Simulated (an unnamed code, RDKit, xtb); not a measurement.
# Isomers of C7H16O, a sample narrowed down, part 2 of 2

Which of a sample of isomers of C7H16O is the most stable in the gas at 298.15 K, and what are its properties? The sample is small against all isomers, and the most stable one of this formula need not be in it.

xtb, the unnamed code and PySCF; isolated molecules.

**6. The relaxed candidates**

```csv
label,spin,r2SCAN-D4/def2-SVP (kcal/mol),"B3LYP/def2-SVP, relaxed (kcal/mol)",time
c992a,singlet,0.0,0.0,58 s
c499a,singlet,2.1,2.0,73 s
c445c,singlet,3.7,2.8,53 s
c142a,singlet,4.1,3.1,32 s
c563b,singlet,6.2,4.0,37 s
c463b,singlet,7.4,6.4,44 s
c739b,singlet,5.6,7.2,80 s
```

c992a: Some bond lengths: C1–C2 1.535 Å, C2–C3 1.536 Å, C2–C4 1.542 Å, C4–C5 1.550 Å, C5–C6 1.531 Å, C5–C7 1.539 Å, C5–O8 1.433 Å, C1–H9 1.105 Å, C1–H10 1.103 Å, C1–H11 1.098 Å, C2–H12 1.105 Å, C3–H13 1.102 Å, C3–H14 1.102 Å, C3–H15 1.104 Å, C4–H16 1.104 Å, C4–H17 1.108 Å. Some angles: C1–C2–C3 110.5°, C1–C2–C4 113.6°, C3–C2–C4 109.7°, C2–C4–C5 119.4°, C4–C5–C6 112.4°, C4–C5–C7 109.1°, C4–C5–O8 111.5°, C6–C5–C7 110.0°, C6–C5–O8 105.1°, C7–C5–O8 108.7°.

c499a: Some bond lengths: C1–C2 1.531 Å, C2–C3 1.536 Å, C3–C4 1.554 Å, C4–C5 1.542 Å, C4–C6 1.542 Å, C4–C7 1.540 Å, C2–O8 1.424 Å, C1–H9 1.105 Å, C1–H10 1.100 Å, C1–H11 1.102 Å, C2–H12 1.103 Å, O8–H13 0.968 Å, C3–H14 1.105 Å, C3–H15 1.108 Å, C5–H16 1.103 Å, C5–H17 1.103 Å. Some angles: C1–C2–C3 111.5°, C1–C2–O8 110.4°, C3–C2–O8 113.3°, C2–C3–C4 119.1°, C3–C4–C5 107.5°, C3–C4–C6 111.6°, C3–C4–C7 110.8°, C5–C4–C6 108.6°, C5–C4–C7 108.9°, C6–C4–C7 109.3°.

c445c: Some bond lengths: C1–C2 1.531 Å, C2–C3 1.536 Å, C3–C4 1.542 Å, C4–C5 1.535 Å, C4–C6 1.551 Å, C6–C7 1.529 Å, C6–O8 1.423 Å, C1–H9 1.103 Å, C1–H10 1.102 Å, C1–H11 1.102 Å, C2–H12 1.104 Å, C2–H13 1.104 Å, C3–H14 1.106 Å, C3–H15 1.103 Å, C4–H16 1.106 Å, C5–H17 1.104 Å. Some angles: C1–C2–C3 114.8°, C2–C3–C4 117.0°, C3–C4–C5 112.3°, C3–C4–C6 109.5°, C5–C4–C6 112.3°, C4–C6–C7 114.3°, C4–C6–O8 112.0°, C7–C6–O8 111.0°, C1–C2–H12 108.9°, C1–C2–H13 109.5°.

c142a: Some bond lengths: C1–C2 1.529 Å, C2–C3 1.529 Å, C4–C5 1.532 Å, C4–C6 1.538 Å, C4–C7 1.538 Å, C2–O8 1.426 Å, C4–O8 1.434 Å, C1–H9 1.102 Å, C1–H10 1.101 Å, C1–H11 1.102 Å, C2–H12 1.105 Å, C3–H13 1.102 Å, C3–H14 1.102 Å, C3–H15 1.101 Å, C5–H16 1.101 Å, C5–H17 1.101 Å. Some angles: C1–C2–C3 112.2°, C1–C2–O8 108.7°, C3–C2–O8 108.7°, C5–C4–C6 109.9°, C5–C4–C7 109.9°, C5–C4–O8 103.7°, C6–C4–C7 110.7°, C6–C4–O8 111.1°, C7–C4–O8 111.2°, C2–O8–C4 120.5°.

**7. Vibrations and thermal terms**

The lowest few in one piece go on as finalists. In this search the thermal terms come from GFN2-xTB at its own nearest minimum. The first, c992a:

Input file start.xyz:

```xyz
24
c992a
C     -2.024754     1.491719     0.132180
C     -0.789598     0.924061     0.845969
C      0.423933     1.841057     0.630891
C     -0.437122    -0.515109     0.417343
C     -1.406326    -1.671701     0.769378
C     -1.732389    -1.725246     2.263998
C     -0.782827    -3.004210     0.318972
O     -2.671776    -1.512193     0.116922
H     -1.856774     1.535378    -0.959178
H     -2.234452     2.519658     0.471351
H     -2.915078     0.873851     0.307313
H     -1.001153     0.913542     1.930501
H      0.207185     2.871774     0.955399
H      1.305674     1.490416     1.192062
H      0.704164     1.882431    -0.436248
H      0.545761    -0.772008     0.850265
H     -0.283382    -0.527525    -0.680251
H     -2.386704    -2.585313     2.472295
H     -0.816227    -1.827863     2.865702
H     -2.263342    -0.817650     2.584976
H     -1.490589    -3.828034     0.497304
H     -0.549158    -2.981998    -0.759373
H      0.152808    -3.222803     0.857800
H     -2.512260    -1.456298    -0.834999
```

Run with:

```bash
$ xtb start.xyz --gfn 2 --ohess tight
```

Standard output (excerpt; [...] marks lines left out):

```text
* xtb version 6.7.1
[...]
          :  # basis functions                  48          :
[...]
          :  # electrons                        50          :
[...]
          :  Hamiltonian                  GFN2-xTB          :
[...]
          :  net charge                          0          :
          :  unpaired electrons                  0          :
[...]
   *** convergence criteria satisfied after 10 iterations ***
[...]
   *** GEOMETRY OPTIMIZATION CONVERGED AFTER 11 ITERATIONS ***
[...]
   *** convergence criteria satisfied after 3 iterations ***
[...]
         ::                     SUMMARY                     ::
         :::::::::::::::::::::::::::::::::::::::::::::::::::::
         :: total energy             -27.224382236269 Eh    ::
         :: gradient norm              0.000216717657 Eh/a0 ::
         :: HOMO-LUMO gap             11.789648872331 eV    ::
         ::.................................................::
         :: SCC energy               -27.582407971262 Eh    ::
         :: -> isotropic ES            0.030485118469 Eh    ::
         :: -> anisotropic ES          0.007188598809 Eh    ::
         :: -> anisotropic XC          0.011423742188 Eh    ::
         :: -> dispersion             -0.016174947146 Eh    ::
         :: repulsion energy           0.358025734993 Eh    ::
         :: add. restraining           0.000000000000 Eh    ::
         :: total charge              -0.000000000000 e     ::
         :::::::::::::::::::::::::::::::::::::::::::::::::::::
[...]
        25        2.0000           -0.3936932             -10.7129 (HOMO)
        26                          0.0395684               1.0767 (LUMO)
[...]
molecular dipole:
                 x           y           z       tot (Debye)
 q only:        0.386      -0.058      -0.118
   full:        0.587      -0.083      -0.308       1.699
molecular quadrupole (traceless):
[...]
          | TOTAL ENERGY              -27.224382236269 Eh   |
          | TOTAL ENTHALPY            -26.994788894066 Eh   |
          | TOTAL FREE ENERGY         -27.041144015529 Eh   |
          | GRADIENT NORM               0.000216726712 Eh/α |
[...]
```

**8. Thermal terms of the finalists**

As xtb prints them, at 298.15 K, with its own treatment of low modes:

```csv
label,SMILES,spin,lowest mode (cm⁻¹),zero-point (kcal/mol),G − E (kcal/mol)
c992a,CC(C)CC(C)(C)O,singlet,51,136.7,115.0
c499a,C[C@H](O)CC(C)(C)C,singlet,38,136.9,115.3
c445c,CCC[C@@H](C)[C@@H](C)O,singlet,54,137.3,115.1
c142a,CC(C)OC(C)(C)C,singlet,33,135.9,113.7
c563b,CCCOC(C)(C)C,singlet,11,136.2,113.7
c463b,CC[C@H](CO)C(C)C,singlet,70,137.4,115.2
c739b,CC(C)C(C)(C)CO,singlet,45,137.2,115.5
```

**9. Last filter: a higher level**

Each finalist gets a single point at PBE0-D4/def2-TZVP.

c992a, PBE0-D4/def2-TZVP:

Input file input.yaml:

```yaml
crystal:
  periodic: [false, false, false]
  atoms:
    - symbol: C
      position_ang: [-2.024754, 1.491719, 0.132180]
    - symbol: C
      position_ang: [-0.789598, 0.924061, 0.845969]
    - symbol: C
      position_ang: [0.423933, 1.841057, 0.630891]
    - symbol: C
      position_ang: [-0.437122, -0.515109, 0.417343]
    - symbol: C
      position_ang: [-1.406326, -1.671701, 0.769378]
    - symbol: C
      position_ang: [-1.732389, -1.725246, 2.263998]
    - symbol: C
      position_ang: [-0.782827, -3.004210, 0.318972]
    - symbol: O
      position_ang: [-2.671776, -1.512193, 0.116922]
    - symbol: H
      position_ang: [-1.856774, 1.535378, -0.959178]
    - symbol: H
      position_ang: [-2.234452, 2.519658, 0.471351]
    - symbol: H
      position_ang: [-2.915078, 0.873851, 0.307313]
    - symbol: H
      position_ang: [-1.001153, 0.913542, 1.930501]
    - symbol: H
      position_ang: [0.207185, 2.871774, 0.955399]
    - symbol: H
      position_ang: [1.305674, 1.490416, 1.192062]
    - symbol: H
      position_ang: [0.704164, 1.882431, -0.436248]
    - symbol: H
      position_ang: [0.545761, -0.772008, 0.850265]
    - symbol: H
      position_ang: [-0.283382, -0.527525, -0.680251]
    - symbol: H
      position_ang: [-2.386704, -2.585313, 2.472295]
    - symbol: H
      position_ang: [-0.816227, -1.827863, 2.865702]
    - symbol: H
      position_ang: [-2.263342, -0.817650, 2.584976]
    - symbol: H
      position_ang: [-1.490589, -3.828034, 0.497304]
    - symbol: H
      position_ang: [-0.549158, -2.981998, -0.759373]
    - symbol: H
      position_ang: [0.152808, -3.222803, 0.857800]
    - symbol: H
      position_ang: [-2.512260, -1.456298, -0.834999]
basis:
  gaussian:
    orbitals: def2-TZVP
hamiltonian:
  xc: {name: PBE0}
  dispersion: d4
```

Run with:

```bash
$ dft run input.yaml --threads 4 --pin off --max-ram 8700MiB --events-out events.jsonl --progress --plain --runs-dir runs
```

Standard output:

```text
Warning: RAYON_NUM_THREADS=4 ignored (pool sized by the plan → 4); use --threads N
Functional definition: PBE0
  name "PBE0"
  parameter a = 0.25
  parameter kappa = 0.804
  parameter beta = 0.06672455060314922
  exchange = (1 - a)*pbe_x(kappa = kappa, mu = beta*pi^2/3) + a*exact_x
  correlation = pbe_c(beta = beta)
2115 factors; their error is unknown
mean field evaluation 1: about -9541.7727 eV, gradient 9.0e1 eV
mean field evaluation 2: about -9532.4618 eV, gradient 1.1e2 eV
mean field evaluation 4: about -9559.7792 eV, gradient 5.5e0 eV
mean field evaluation 8: about -9559.8363 eV, gradient 5.8e-2 eV
mean field evaluation 16: about -9559.7947 eV, gradient 1.1e-4 eV
mean field -9559.79467694 eV, -351.3159745160 hartree, gradient 5.3e-5 eV, S^2 0.000000; 0 other end points of the search recorded, 0 dependent functions left out
reference -9559.79471840 eV, -351.3159760395 hartree; 33, 33 occupied and 311, 311 virtual orbitals, 2115 factors
Total energy: -9560.26796536 eV, -351.3333675445 hartree
```

Run time: 6.9 s. Hardware: 4 threads of Intel Xeon Platinum 8259CL at 2.50GHz (Skylake/Cascade Lake), shared host; peak memory 1 GiB.

**10. c499a at PBE0-D4/def2-TZVP**

Input file input.yaml:

```yaml
crystal:
  periodic: [false, false, false]
  atoms:
    - {symbol: C, position_ang: [-0.164947, 3.166728, 0.112628]}
    - {symbol: C, position_ang: [-0.113477, 1.700127, -0.323264]}
    - {symbol: C, position_ang: [-0.400680, 0.752179, 0.851353]}
    - {symbol: C, position_ang: [-0.279953, -0.781880, 0.632918]}
    - {symbol: C, position_ang: [-0.373045, -1.454842, 2.017153]}
    - {symbol: C, position_ang: [-1.421038, -1.320140, -0.253461]}
    - {symbol: C, position_ang: [1.074956, -1.139355, -0.006562]}
    - {symbol: O, position_ang: [-0.966766, 1.484151, -1.442395]}
    - {symbol: H, position_ang: [-1.157756, 3.418279, 0.526256]}
    - {symbol: H, position_ang: [0.020686, 3.823358, -0.750736]}
    - {symbol: H, position_ang: [0.585015, 3.388700, 0.888640]}
    - {symbol: H, position_ang: [0.898497, 1.494025, -0.709324]}
    - {symbol: H, position_ang: [-1.879097, 1.622780, -1.151202]}
    - {symbol: H, position_ang: [0.288896, 1.034793, 1.667076]}
    - {symbol: H, position_ang: [-1.415916, 0.973967, 1.235884]}
    - {symbol: H, position_ang: [0.454483, -1.140673, 2.674959]}
    - {symbol: H, position_ang: [-1.318653, -1.197836, 2.523260]}
    - {symbol: H, position_ang: [-0.331187, -2.552700, 1.926133]}
    - {symbol: H, position_ang: [-1.391967, -0.872016, -1.255447]}
    - {symbol: H, position_ang: [-2.405811, -1.097522, 0.192476]}
    - {symbol: H, position_ang: [-1.347213, -2.415705, -0.356179]}
    - {symbol: H, position_ang: [1.156070, -0.753886, -1.034726]}
    - {symbol: H, position_ang: [1.917230, -0.732289, 0.578436]}
    - {symbol: H, position_ang: [1.203282, -2.233173, -0.054923]}
basis:
  gaussian:
    orbitals: def2-TZVP
magnetization:
  spin_polarized: false
  initial_magnetization: 0
hamiltonian:
  xc: pbe0
  dispersion: d4
```

Run with:

```bash
$ dft run input.yaml --threads 4 --pin off --max-ram 8700MiB --events-out events.jsonl --progress --plain --runs-dir runs
```

Standard output (excerpt; [...] marks lines left out):

```text
Warning: RAYON_NUM_THREADS=4 ignored (pool sized by the plan → 4); use --threads N
[... 7 set-up lines as earlier in the session ...]
2115 factors; their error is unknown
mean field evaluation 1: about -9541.8811 eV, gradient 8.9e1 eV
mean field evaluation 2: about -9531.8508 eV, gradient 1.1e2 eV
mean field evaluation 4: about -9559.6868 eV, gradient 5.5e0 eV
mean field evaluation 8: about -9559.7605 eV, gradient 7.0e-2 eV
mean field evaluation 16: about -9559.7190 eV, gradient 1.3e-4 eV
mean field -9559.71898366 eV, -351.3131928393 hartree, gradient 4.0e-5 eV, S^2 0.000000; 0 other end points of the search recorded, 0 dependent functions left out
reference -9559.71902453 eV, -351.3131943414 hartree; 33, 33 occupied and 311, 311 virtual orbitals, 2115 factors
Total energy: -9560.19750942 eV, -351.3307783367 hartree
```

It took 7.5 s on 4 threads of Intel Xeon Platinum 8259CL at 2.50GHz (Skylake/Cascade Lake), shared host; peak memory 1 GiB.

**11. Free energies and the winner**

Energies in kcal/mol from c992a; G adds the thermal terms to the PBE0-D4/def2-TZVP energy. The columns left of the relaxed level are at the tight-binding geometries.

```csv
label,SMILES,spin,GFN2-xTB,HF/STO-3G,r2SCAN-D4/def2-SVP,B3LYP/def2-SVP,PBE0-D4/def2-TZVP,G,share at equilibrium
c992a,CC(C)CC(C)(C)O,singlet,0.0,0.0,0.0,0.0,0.0,0.0,95.8 %
c499a,C[C@H](O)CC(C)(C)C,singlet,-0.1,1.7,2.1,2.0,1.6,2.0,3.5 %
c445c,CCC[C@@H](C)[C@@H](C)O,singlet,3.2,2.6,3.7,2.8,2.9,3.1,0.5 %
c142a,CC(C)OC(C)(C)C,singlet,1.1,-3.6,4.1,3.1,5.2,3.9,0.1 %
c739b,CC(C)C(C)(C)CO,singlet,4.3,7.1,5.6,7.2,5.0,5.5,< 0.1 %
c563b,CCCOC(C)(C)C,singlet,3.1,-3.6,6.2,4.0,7.0,5.7,< 0.1 %
c463b,CC[C@H](CO)C(C)C,singlet,5.0,5.1,7.4,6.4,6.0,6.2,< 0.1 %
```

Lowest found: c992a, `CC(C)CC(C)(C)O`, a singlet. Some bond lengths: C1–C2 1.535 Å, C2–C3 1.536 Å, C2–C4 1.542 Å, C4–C5 1.550 Å, C5–C6 1.531 Å, C5–C7 1.539 Å, C5–O8 1.433 Å, C1–H9 1.105 Å, C1–H10 1.103 Å, C1–H11 1.098 Å, C2–H12 1.105 Å, C3–H13 1.102 Å, C3–H14 1.102 Å, C3–H15 1.104 Å, C4–H16 1.104 Å, C4–H17 1.108 Å. Some angles: C1–C2–C3 110.5°, C1–C2–C4 113.6°, C3–C2–C4 109.7°, C2–C4–C5 119.4°, C4–C5–C6 112.4°, C4–C5–C7 109.1°, C4–C5–O8 111.5°, C6–C5–C7 110.0°, C6–C5–O8 105.1°, C7–C5–O8 108.7°.

```xyz
24

C    -2.0248    1.4917    0.1322
C    -0.7896    0.9241    0.8460
C     0.4239    1.8411    0.6309
C    -0.4371   -0.5151    0.4173
C    -1.4063   -1.6717    0.7694
C    -1.7324   -1.7252    2.2640
C    -0.7828   -3.0042    0.3190
O    -2.6718   -1.5122    0.1169
H    -1.8568    1.5354   -0.9592
H    -2.2345    2.5197    0.4714
H    -2.9151    0.8739    0.3073
H    -1.0012    0.9135    1.9305
H     0.2072    2.8718    0.9554
H     1.3057    1.4904    1.1921
H     0.7042    1.8824   -0.4362
H     0.5458   -0.7720    0.8503
H    -0.2834   -0.5275   -0.6803
H    -2.3867   -2.5853    2.4723
H    -0.8162   -1.8279    2.8657
H    -2.2633   -0.8176    2.5850
H    -1.4906   -3.8280    0.4973
H    -0.5492   -2.9820   -0.7594
H     0.1528   -3.2228    0.8578
H    -2.5123   -1.4563   -0.8350
```

**12. Outcome**

What follows sums up all 2 parts.

| quantity | value |
| --- | --- |
| lowest structure found | CC(C)CC(C)(C)O, singlet |
| next finalist | C[C@H](O)CC(C)(C)C, singlet, 2.0 kcal/mol higher in G |
| share at equilibrium, among the finalists | 95.8 % |
| funnel | 51 starts, 51 minima at GFN2-xTB, 18 screening runs, 7 relaxed, 7 ranked |

**Reading.** `CC(C)CC(C)(C)O` comes out lowest. Its margin of 2.0 kcal/mol is inside the likely error of PBE0-D4/def2-TZVP with harmonic terms (about 3 kcal/mol), so the order of the first two is not settled. r2SCAN-D4/def2-SVP and B3LYP/def2-SVP already put its bonding pattern lowest among the structures in one piece; GFN2-xTB favours the singlet C[C@H](O)CC(C)(C)C; HF/STO-3G favours the singlet CCCCOC(C)C (c897a, not a finalist). 35 minima inside the window were never screened. Lowest found is not proven lowest: the search is finite, and each finalist counts with one conformer. Only 14 drawn patterns were tried, so whole families of isomers are missing, and the result ranks this sample alone.
